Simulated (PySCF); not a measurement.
**C₂H₈B₂: core binding energies at several levels of theory**

Aim: compute the core binding energies of C₂H₈B₂ (`BB(C)C`) at several levels, and see how far they spread and what each costs.

The runs use PySCF 2.14.0, with density-fitted response routines of our own; the level of theory stands in each step. All values are computed, except where a source is named. Atoms are numbered from 0 throughout.

## Step 1: Starting geometry

12 atoms, charge 0, multiplicity 1; geometry from: GFN2-xTB. The atoms were then displaced at random by about 0.01 Å, so the start is not that level's minimum.

Bonds of the start (Å): B0–B1 1.60, B1–C2 1.60, B1–C3 1.63, B0–H4 1.20, B0–H5 1.18, C2–H6 1.10, C2–H7 1.09, C2–H8 1.06, C3–H9 1.07, C3–H10 1.09, C3–H11 1.07.

## Step 2: Optimising the geometry at PBE0-D3(BJ)/def2-SVP

What the job is given:

```
{"job": {"xc": "PBE0", "basis": "def2-SVP", "d3": "d3bj", "grid": 1, "shake": 0.01, "kind": "geom"}, "charge": 0, "multiplicity": 1}
B     -0.742970     1.560240     0.363740
B     -0.076320     0.151300    -0.009620
C     -0.940110    -1.154150    -0.326400
C      1.540340    -0.041270    -0.012210
H     -1.011620     2.391340    -0.462350
H     -1.054000     1.898400     1.453300
H     -0.399560    -1.860450    -0.968110
H     -1.078470    -1.662010     0.622440
H     -1.903160    -0.944960    -0.721940
H      2.077490     0.877230     0.050850
H      1.773250    -0.641020     0.871660
H      1.854810    -0.602930    -0.870370
```

On the command line:

```bash
$ OMP_NUM_THREADS=1 python probes_run.py task.json out
```

One launch serves the whole session: the jobs run in the order shown.

What it wrote:

```text
step   0  E = -130.41582805  max force = 0.038657
step   1  E = -130.42169783  max force = 0.007136
step   2  E = -130.42188438  max force = 0.001792
step   3  E = -130.42189942  max force = 0.000258
step   4  E = -130.42190315  max force = 0.000300
optimisation converged
```

It took 12 s on 1 thread of Arm Neoverse V2, shared host; peak memory 0.39 GiB.

Along the way:

```
step  energy from step 0 (eV)  largest force component (eV/Å)
   0                   0.0000                          1.9878
   1                  -0.1597                          0.3669
   2                  -0.1648                          0.0921
   3                  -0.1652                          0.0133
   4                  -0.1653                          0.0154
```

Distances of close pairs at the start and the end, largest changes first:

```
  bond  before (Å)  after (Å)  change (Å)
 B0–B1       1.603      1.665      +0.063
 B1–C3       1.628      1.582      -0.046
 C2–H8       1.062      1.100      +0.038
 C3–H9       1.066      1.099      +0.034
 B0–H5       1.182      1.214      +0.032
C3–H11       1.073      1.103      +0.030
 C2–H7       1.085      1.108      +0.023
 B1–C2       1.597      1.579      -0.018
```

The next job starts from the end point, and lists it.

```
                         at the end point                value
  point group (found at 0.08 Å tolerance)                   C1
rotational constants (GHz, main isotopes)  7.482, 7.115, 3.944
                        dipole moment (D)                 0.81
```

## Step 3: Core holes by ΔSCF: SCAN, X2C

What the job is given:

```
{"job": {"kind": "xps"}, "charge": 0, "multiplicity": 1}
B     -0.870988     1.517811     0.443424
B     -0.171152     0.053317     0.070890
C     -1.037508    -1.230784    -0.234847
C      1.403678    -0.091995     0.100796
H     -1.097914     2.345405    -0.416213
H     -1.164978     1.847039     1.574334
H     -0.531215    -1.959075    -0.888689
H     -1.172961    -1.731892     0.744006
H     -2.049470    -1.037594    -0.620039
H      1.981527     0.839324     0.187228
H      1.645504    -0.711653     0.985594
H      1.770291    -0.661730    -0.769681
```

Level: delta-SCF UKS SCAN, pcX-2 on the ionised atom, pcseg-1 elsewhere, spin-free X2C.

What it wrote:

```text
ground state, core basis on atom 0 (B), 127 functions
  cycle   1  E = -130.56303746  |g| = 5.11e-01
  cycle   2  E = -130.51498894  |g| = 6.41e-01
  cycle   3  E = -130.63697880  |g| = 5.52e-02
  cycle   4  E = -130.63797826  |g| = 1.61e-02
  cycle   5  E = -130.63805816  |g| = 2.27e-03
  cycle   6  E = -130.63805861  |g| = 1.11e-03
  cycle   7  E = -130.63805824  |g| = 3.08e-04
  E(ground) = -130.64347444 Eh
hole in B 1s of atom 0
  cycle   1  E = -123.04104126  |g| = 1.14e+00
  cycle   2  E = -121.35539103  |g| = 1.82e+00
  cycle   3  E = -123.26544493  |g| = 5.06e-01
  cycle   4  E = -123.41350935  |g| = 2.45e-01
  cycle   5  E = -123.44744009  |g| = 5.34e-02
  cycle   6  E = -123.44917935  |g| = 2.95e-02
  cycle   7  E = -123.44976015  |g| = 1.26e-02
  cycle   8  E = -123.44990498  |g| = 9.34e-03
  cycle   9  E = -123.44997239  |g| = 5.42e-03
  cycle  10  E = -123.45000511  |g| = 1.08e-03
  cycle  11  E = -123.45000632  |g| = 7.69e-04
  cycle  12  E = -123.45000681  |g| = 1.91e-04
  E(ion) = -123.45534725 Eh   <S^2> = 0.8666   hole on atom = 1.000   binding energy = 195.599 eV
ground state, core basis on atom 1 (B), 127 functions
  cycle   1  E = -130.63926835  |g| = 4.86e-02
  cycle   2  E = -130.63922059  |g| = 2.68e-02
  cycle   3  E = -130.63937713  |g| = 1.39e-02
  cycle   4  E = -130.63943719  |g| = 2.36e-03
  cycle   5  E = -130.63943847  |g| = 2.68e-04
  E(ground) = -130.64515385 Eh
hole in B 1s of atom 1
  cycle   1  E = -123.05153316  |g| = 1.16e+00
  cycle   2  E = -121.47608811  |g| = 1.87e+00
  cycle   3  E = -123.33915250  |g| = 4.13e-01
  cycle   4  E = -123.45239244  |g| = 1.25e-01
  cycle   5  E = -123.46011184  |g| = 6.65e-02
  cycle   6  E = -123.46262701  |g| = 1.13e-02
  cycle   7  E = -123.46270265  |g| = 4.17e-03
  cycle   8  E = -123.46271689  |g| = 1.57e-03
  cycle   9  E = -123.46271934  |g| = 7.02e-04
  cycle  10  E = -123.46272030  |g| = 4.49e-04
  E(ion) = -123.46900101 Eh   <S^2> = 0.7759   hole on atom = 1.000   binding energy = 195.273 eV
ground state, core basis on atom 2 (C), 127 functions
  cycle   1  E = -130.64607210  |g| = 5.73e-02
  cycle   2  E = -130.64601362  |g| = 2.16e-02
  cycle   3  E = -130.64601835  |g| = 2.14e-02
  cycle   4  E = -130.64614575  |g| = 1.32e-03
  cycle   5  E = -130.64614684  |g| = 9.34e-05
  E(ground) = -130.65017804 Eh
hole in C 1s of atom 2
  cycle   1  E = -119.42533528  |g| = 1.50e+00
  cycle   2  E = -118.93834062  |g| = 1.68e+00
  cycle   3  E = -119.95124766  |g| = 2.94e-01
  cycle   4  E = -119.98343571  |g| = 7.09e-02
  cycle   5  E = -119.98544257  |g| = 3.04e-02
  cycle   6  E = -119.98589305  |g| = 7.54e-03
  cycle   7  E = -119.98592447  |g| = 3.32e-03
  cycle   8  E = -119.98593291  |g| = 9.10e-04
  cycle   9  E = -119.98593382  |g| = 5.49e-04
  cycle  10  E = -119.98593354  |g| = 1.42e-04
  E(ion) = -119.98920254 Eh   <S^2> = 0.7667   hole on atom = 1.000   binding energy = 290.100 eV
```

Run time: 15 s. Hardware: 1 thread of Arm Neoverse V2, shared host; peak memory 0.45 GiB.

The holes in one table. −ε is the ground-state orbital energy:

```
     hole  stands for                environment          ΔSCF (eV)  −ε (eV)   ⟨S²⟩
B1s on B0          B0     boron bonded to B, 2 H  195.60 (doubtful)    179.8  0.867
B1s on B1          B1     boron bonded to 2 C, B             195.27    179.6  0.776
C1s on C2      C2, C3  methyl carbon bonded to B             290.10    273.0  0.767
```

Each hole run stands for the others of its class of like atoms.

Doubtful: the ion did not converge, its hole moved, or its ⟨S²⟩ is well above 0.75.

## Step 4: Core holes by ΔSCF: B3LYP, X2C

Same as in step 3 but for these lines:

```diff
@@ -1,2 +1,2 @@
-{"job": {"kind": "xps"}, "charge": 0, "multiplicity": 1}
+{"job": {"kind": "xps", "xc": "B3LYP"}, "charge": 0, "multiplicity": 1}
 B     -0.870988     1.517811     0.443424
```

With the program's defaults for keys left out, this is: delta-SCF UKS B3LYP, pcX-2 on the ionised atom, pcseg-1 elsewhere, spin-free X2C.

What it wrote:

```text
ground state, core basis on atom 0 (B), 127 functions
  cycle   1  E = -130.68761713  |g| = 4.20e-01
  cycle   2  E = -130.67037339  |g| = 4.90e-01
  cycle   3  E = -130.73797601  |g| = 3.16e-02
  cycle   4  E = -130.73826802  |g| = 1.29e-02
  cycle   5  E = -130.73832336  |g| = 1.06e-03
  cycle   6  E = -130.73832426  |g| = 5.55e-04
  cycle   7  E = -130.73832448  |g| = 9.67e-05
  E(ground) = -130.73795679 Eh
hole in B 1s of atom 0
  cycle   1  E = -123.12644466  |g| = 1.15e+00
  cycle   2  E = -121.56840788  |g| = 1.77e+00
  cycle   3  E = -123.36793545  |g| = 4.98e-01
  cycle   4  E = -123.51919387  |g| = 1.77e-01
  cycle   5  E = -123.53555141  |g| = 4.12e-02
  cycle   6  E = -123.53654614  |g| = 7.55e-03
  cycle   7  E = -123.53661278  |g| = 3.46e-03
  cycle   8  E = -123.53663334  |g| = 2.13e-03
  cycle   9  E = -123.53664892  |g| = 1.21e-03
  cycle  10  E = -123.53665403  |g| = 5.09e-04
  cycle  11  E = -123.53665441  |g| = 1.12e-04
  E(ion) = -123.53630861 Eh   <S^2> = 0.7824   hole on atom = 1.000   binding energy = 195.967 eV
ground state, core basis on atom 1 (B), 127 functions
  cycle   1  E = -130.73964269  |g| = 3.18e-02
  cycle   2  E = -130.73965102  |g| = 8.34e-03
  cycle   3  E = -130.73965901  |g| = 6.42e-03
  cycle   4  E = -130.73967332  |g| = 2.78e-04
  E(ground) = -130.73946319 Eh
hole in B 1s of atom 1
  cycle   1  E = -123.13738697  |g| = 1.17e+00
  cycle   2  E = -121.89393115  |g| = 1.76e+00
  cycle   3  E = -123.46778839  |g| = 3.53e-01
  cycle   4  E = -123.54837503  |g| = 7.21e-02
  cycle   5  E = -123.55097651  |g| = 4.13e-02
  cycle   6  E = -123.55191840  |g| = 7.27e-03
  cycle   7  E = -123.55194902  |g| = 1.61e-03
  cycle   8  E = -123.55195138  |g| = 4.06e-04
  E(ion) = -123.55181483 Eh   <S^2> = 0.7596   hole on atom = 1.000   binding energy = 195.586 eV
ground state, core basis on atom 2 (C), 127 functions
  cycle   1  E = -130.74484382  |g| = 4.14e-02
  cycle   2  E = -130.74483406  |g| = 1.19e-02
  cycle   3  E = -130.74483409  |g| = 1.18e-02
  cycle   4  E = -130.74486848  |g| = 2.84e-04
  cycle   5  E = -130.74486878  |g| = 1.10e-04
  E(ground) = -130.74454910 Eh
hole in C 1s of atom 2
  cycle   1  E = -119.52703363  |g| = 1.51e+00
  cycle   2  E = -119.14663474  |g| = 1.63e+00
  cycle   3  E = -120.05641226  |g| = 2.40e-01
  cycle   4  E = -120.07882157  |g| = 4.60e-02
  cycle   5  E = -120.07974745  |g| = 1.82e-02
  cycle   6  E = -120.07992087  |g| = 3.00e-03
  cycle   7  E = -120.07992795  |g| = 1.18e-03
  cycle   8  E = -120.07992927  |g| = 4.18e-04
  E(ion) = -120.07966735 Eh   <S^2> = 0.7593   hole on atom = 1.000   binding energy = 290.206 eV
```

Run time: 13 s. Hardware: 1 thread of Arm Neoverse V2, shared host; peak memory 0.48 GiB.

The holes in one table. −ε is the ground-state orbital energy:

```
     hole  stands for                environment  ΔSCF (eV)  −ε (eV)   ⟨S²⟩
B1s on B0          B0     boron bonded to B, 2 H     195.97    183.4  0.782
B1s on B1          B1     boron bonded to 2 C, B     195.59    183.2  0.760
C1s on C2      C2, C3  methyl carbon bonded to B     290.21    276.3  0.759
```

Each hole run stands for the others of its class of like atoms.

## Step 5: Core-electron binding energies: PBE0, X2C

Same as in step 4 but for these lines:

```diff
@@ -1,2 +1,2 @@
-{"job": {"kind": "xps", "xc": "B3LYP"}, "charge": 0, "multiplicity": 1}
+{"job": {"kind": "xps", "xc": "PBE0"}, "charge": 0, "multiplicity": 1}
 B     -0.870988     1.517811     0.443424
```

Method: delta-SCF UKS PBE0, pcX-2 on the ionised atom, pcseg-1 elsewhere, spin-free X2C.

What it wrote:

```text
ground state, core basis on atom 0 (B), 127 functions
  cycle   1  E = -130.50056794  |g| = 3.68e-01
  cycle   2  E = -130.49676330  |g| = 3.92e-01
  cycle   3  E = -130.53950172  |g| = 2.51e-02
  cycle   4  E = -130.53967817  |g| = 1.07e-02
  cycle   5  E = -130.53971767  |g| = 8.35e-04
  cycle   6  E = -130.53971764  |g| = 4.26e-04
  E(ground) = -130.53940896 Eh
hole in B 1s of atom 0
  cycle   1  E = -122.95181868  |g| = 1.15e+00
  cycle   2  E = -121.53322264  |g| = 1.68e+00
  cycle   3  E = -123.19363068  |g| = 4.95e-01
  cycle   4  E = -123.34715058  |g| = 1.53e-01
  cycle   5  E = -123.35963843  |g| = 3.74e-02
  cycle   6  E = -123.36053057  |g| = 9.63e-03
  cycle   7  E = -123.36066008  |g| = 4.15e-03
  cycle   8  E = -123.36071585  |g| = 3.27e-03
  cycle   9  E = -123.36075204  |g| = 1.79e-03
  cycle  10  E = -123.36076175  |g| = 6.91e-04
  cycle  11  E = -123.36076223  |g| = 1.76e-04
  E(ion) = -123.36047622 Eh   <S^2> = 0.8067   hole on atom = 1.000   binding energy = 195.349 eV
ground state, core basis on atom 1 (B), 127 functions
  cycle   1  E = -130.54136383  |g| = 4.46e-02
  cycle   2  E = -130.54137109  |g| = 7.59e-03
  cycle   3  E = -130.54137438  |g| = 6.59e-03
  cycle   4  E = -130.54138816  |g| = 3.84e-04
  E(ground) = -130.54123172 Eh
hole in B 1s of atom 1
  cycle   1  E = -122.96333436  |g| = 1.17e+00
  cycle   2  E = -121.95911499  |g| = 1.64e+00
  cycle   3  E = -123.30125161  |g| = 3.35e-01
  cycle   4  E = -123.37348993  |g| = 5.67e-02
  cycle   5  E = -123.37515716  |g| = 3.09e-02
  cycle   6  E = -123.37569349  |g| = 5.84e-03
  cycle   7  E = -123.37571527  |g| = 1.47e-03
  cycle   8  E = -123.37571768  |g| = 4.89e-04
  E(ion) = -123.37562470 Eh   <S^2> = 0.7651   hole on atom = 1.000   binding energy = 194.986 eV
ground state, core basis on atom 2 (C), 127 functions
  cycle   1  E = -130.54637283  |g| = 5.72e-02
  cycle   2  E = -130.54637315  |g| = 8.35e-03
  cycle   3  E = -130.54636972  |g| = 9.03e-03
  cycle   4  E = -130.54638982  |g| = 3.79e-04
  cycle   5  E = -130.54638986  |g| = 6.20e-05
  E(ground) = -130.54614352 Eh
hole in C 1s of atom 2
  cycle   1  E = -119.34944000  |g| = 1.51e+00
  cycle   2  E = -119.09008099  |g| = 1.51e+00
  cycle   3  E = -119.88063038  |g| = 2.28e-01
  cycle   4  E = -119.90115637  |g| = 4.02e-02
  cycle   5  E = -119.90188350  |g| = 1.51e-02
  cycle   6  E = -119.90200580  |g| = 2.88e-03
  cycle   7  E = -119.90201382  |g| = 1.23e-03
  cycle   8  E = -119.90201551  |g| = 4.18e-04
  E(ion) = -119.90181026 Eh   <S^2> = 0.7623   hole on atom = 1.000   binding energy = 289.647 eV
```

Wall time 13 s (1 thread of Arm Neoverse V2, shared host); peak memory 0.48 GiB.

Binding energies by hole, beside the orbital energy of the ground state; the difference holds orbital relaxation and, for a density functional, its self-interaction error:

```
     hole  stands for                environment  ΔSCF (eV)  −ε (eV)   ⟨S²⟩
B1s on B0          B0     boron bonded to B, 2 H     195.35    184.4  0.807
B1s on B1          B1     boron bonded to 2 C, B     194.99    184.1  0.765
C1s on C2      C2, C3  methyl carbon bonded to B     289.65    277.7  0.762
```

Each hole run stands for the others of its class of like atoms.

## Step 6: Core-electron binding energies: PBE, X2C

Same as in step 5 but for these lines:

```diff
@@ -1,2 +1,2 @@
-{"job": {"kind": "xps", "xc": "PBE0"}, "charge": 0, "multiplicity": 1}
+{"job": {"kind": "xps", "xc": "PBE"}, "charge": 0, "multiplicity": 1}
 B     -0.870988     1.517811     0.443424
```

Level: delta-SCF UKS PBE, pcX-2 on the ionised atom, pcseg-1 elsewhere, spin-free X2C.

What it wrote:

```text
ground state, core basis on atom 0 (B), 127 functions
  cycle   1  E = -130.42049052  |g| = 5.32e-01
  cycle   2  E = -130.31307979  |g| = 8.05e-01
  cycle   3  E = -130.50304663  |g| = 7.16e-02
  cycle   4  E = -130.50482803  |g| = 2.00e-02
  cycle   5  E = -130.50496006  |g| = 2.73e-03
  cycle   6  E = -130.50496337  |g| = 1.72e-03
  cycle   7  E = -130.50496468  |g| = 2.89e-04
  E(ground) = -130.50454978 Eh
hole in B 1s of atom 0
  cycle   1  E = -122.92670808  |g| = 1.15e+00
  cycle   2  E = -120.95878752  |g| = 1.97e+00
  cycle   3  E = -123.14759731  |g| = 5.28e-01
  cycle   4  E = -123.24905349  |g| = 3.92e-01
  cycle   5  E = -123.34005415  |g| = 8.26e-02
  cycle   6  E = -123.34380708  |g| = 5.04e-02
  cycle   7  E = -123.34538838  |g| = 1.54e-02
  cycle   8  E = -123.34550763  |g| = 9.71e-03
  cycle   9  E = -123.34557422  |g| = 2.44e-03
  cycle  10  E = -123.34558047  |g| = 1.57e-03
  cycle  11  E = -123.34558207  |g| = 1.92e-04
  E(ion) = -123.34520812 Eh   <S^2> = 0.8405   hole on atom = 1.000   binding energy = 194.816 eV
ground state, core basis on atom 1 (B), 127 functions
  cycle   1  E = -130.50651865  |g| = 5.54e-02
  cycle   2  E = -130.50650169  |g| = 1.26e-02
  cycle   3  E = -130.50648283  |g| = 1.46e-02
  cycle   4  E = -130.50655282  |g| = 8.33e-04
  cycle   5  E = -130.50655277  |g| = 2.87e-04
  E(ground) = -130.50633162 Eh
hole in B 1s of atom 1
  cycle   1  E = -122.93816867  |g| = 1.18e+00
  cycle   2  E = -120.97638569  |g| = 2.04e+00
  cycle   3  E = -123.20314833  |g| = 4.62e-01
  cycle   4  E = -123.33532876  |g| = 1.76e-01
  cycle   5  E = -123.35130606  |g| = 1.02e-01
  cycle   6  E = -123.35724782  |g| = 1.56e-02
  cycle   7  E = -123.35737604  |g| = 4.75e-03
  cycle   8  E = -123.35739132  |g| = 8.47e-04
  cycle   9  E = -123.35739227  |g| = 4.46e-04
  E(ion) = -123.35725673 Eh   <S^2> = 0.7690   hole on atom = 1.000   binding energy = 194.536 eV
ground state, core basis on atom 2 (C), 127 functions
  cycle   1  E = -130.51160761  |g| = 7.14e-02
  cycle   2  E = -130.51158053  |g| = 1.41e-02
  cycle   3  E = -130.51151520  |g| = 2.11e-02
  cycle   4  E = -130.51162818  |g| = 6.69e-04
  cycle   5  E = -130.51162858  |g| = 2.35e-04
  E(ground) = -130.51129249 Eh
hole in C 1s of atom 2
  cycle   1  E = -119.32462554  |g| = 1.52e+00
  cycle   2  E = -118.53708455  |g| = 1.91e+00
  cycle   3  E = -119.83537629  |g| = 3.17e-01
  cycle   4  E = -119.87403673  |g| = 1.03e-01
  cycle   5  E = -119.87927955  |g| = 3.62e-02
  cycle   6  E = -119.87994764  |g| = 7.36e-03
  cycle   7  E = -119.87997817  |g| = 2.43e-03
  cycle   8  E = -119.87998159  |g| = 6.69e-04
  cycle   9  E = -119.87998196  |g| = 1.97e-04
  E(ion) = -119.87970397 Eh   <S^2> = 0.7602   hole on atom = 1.000   binding energy = 289.300 eV
```

Wall time 8.8 s (1 thread of Arm Neoverse V2, shared host); peak memory 0.42 GiB.

The holes in one table. −ε is the ground-state orbital energy:

```
     hole  stands for                environment  ΔSCF (eV)  −ε (eV)   ⟨S²⟩
B1s on B0          B0     boron bonded to B, 2 H     194.82    176.9  0.840
B1s on B1          B1     boron bonded to 2 C, B     194.54    176.6  0.769
C1s on C2      C2, C3  methyl carbon bonded to B     289.30    268.5  0.760
```

Each hole run stands for the others of its class of like atoms.

## Step 7: Core holes by ΔSCF: HF, X2C

Same as in step 6 but for these lines:

```diff
@@ -1,2 +1,2 @@
-{"job": {"kind": "xps", "xc": "PBE"}, "charge": 0, "multiplicity": 1}
+{"job": {"kind": "xps", "xc": "HF"}, "charge": 0, "multiplicity": 1}
 B     -0.870988     1.517811     0.443424
```

Level: delta-SCF UKS HF, pcX-2 on the ionised atom, pcseg-1 elsewhere, spin-free X2C.

What it wrote:

```text
ground state, core basis on atom 0 (B), 127 functions
  cycle   1  E = -129.70546491  |g| = 3.21e-01
  cycle   2  E = -129.75084658  |g| = 8.60e-02
  cycle   3  E = -129.75485468  |g| = 1.18e-02
  cycle   4  E = -129.75493317  |g| = 2.61e-03
  cycle   5  E = -129.75493842  |g| = 5.90e-04
  cycle   6  E = -129.75493869  |g| = 1.68e-04
  E(ground) = -129.75493869 Eh
hole in B 1s of atom 0
  cycle   1  E = -122.16804433  |g| = 1.13e+00
  cycle   2  E = -122.48247103  |g| = 3.83e-01
  cycle   3  E = -122.55430411  |g| = 1.00e-01
  cycle   4  E = -122.55983435  |g| = 2.28e-02
  cycle   5  E = -122.56050299  |g| = 1.23e-02
  cycle   6  E = -122.56083089  |g| = 4.88e-03
  cycle   7  E = -122.56089060  |g| = 1.88e-03
  cycle   8  E = -122.56089913  |g| = 7.59e-04
  cycle   9  E = -122.56090061  |g| = 2.76e-04
  E(ion) = -122.56090061 Eh   <S^2> = 0.7743   hole on atom = 1.000   binding energy = 195.760 eV
ground state, core basis on atom 1 (B), 127 functions
  cycle   1  E = -129.75706391  |g| = 2.31e-02
  cycle   2  E = -129.75712333  |g| = 2.88e-03
  cycle   3  E = -129.75712581  |g| = 6.75e-04
  cycle   4  E = -129.75712598  |g| = 1.76e-04
  E(ground) = -129.75712598 Eh
hole in B 1s of atom 1
  cycle   1  E = -122.18151824  |g| = 1.15e+00
  cycle   2  E = -122.47022723  |g| = 4.69e-01
  cycle   3  E = -122.57499875  |g| = 1.08e-01
  cycle   4  E = -122.58144705  |g| = 1.93e-02
  cycle   5  E = -122.58204943  |g| = 9.23e-03
  cycle   6  E = -122.58219654  |g| = 4.21e-03
  cycle   7  E = -122.58223117  |g| = 1.76e-03
  cycle   8  E = -122.58223851  |g| = 5.39e-04
  cycle   9  E = -122.58223919  |g| = 1.73e-04
  E(ion) = -122.58223919 Eh   <S^2> = 0.7707   hole on atom = 1.000   binding energy = 195.239 eV
ground state, core basis on atom 2 (C), 127 functions
  cycle   1  E = -129.76168071  |g| = 2.20e-02
  cycle   2  E = -129.76170909  |g| = 2.25e-03
  cycle   3  E = -129.76171034  |g| = 7.92e-04
  cycle   4  E = -129.76171052  |g| = 1.59e-04
  E(ground) = -129.76171052 Eh
hole in C 1s of atom 2
  cycle   1  E = -118.55813122  |g| = 1.49e+00
  cycle   2  E = -118.92853298  |g| = 7.30e-01
  cycle   3  E = -119.10265563  |g| = 9.54e-02
  cycle   4  E = -119.10643374  |g| = 1.96e-02
  cycle   5  E = -119.10697881  |g| = 1.23e-02
  cycle   6  E = -119.10730303  |g| = 5.43e-03
  cycle   7  E = -119.10737111  |g| = 1.55e-03
  cycle   8  E = -119.10737629  |g| = 4.22e-04
  E(ion) = -119.10737629 Eh   <S^2> = 0.7829   hole on atom = 1.000   binding energy = 289.919 eV
```

Run time: 5.8 s. Hardware: 1 thread of Arm Neoverse V2, shared host; peak memory 0.38 GiB.

Binding energies by hole, beside the orbital energy of the ground state; the difference holds orbital relaxation and, for a density functional, its self-interaction error:

```
     hole  stands for                environment  ΔSCF (eV)  −ε (eV)   ⟨S²⟩
B1s on B0          B0     boron bonded to B, 2 H     195.76    206.4  0.774
B1s on B1          B1     boron bonded to 2 C, B     195.24    206.1  0.771
C1s on C2      C2, C3  methyl carbon bonded to B     289.92    304.9  0.783
```

Each hole run stands for the others of its class of like atoms.

(Part 1 of 2 ends here.)
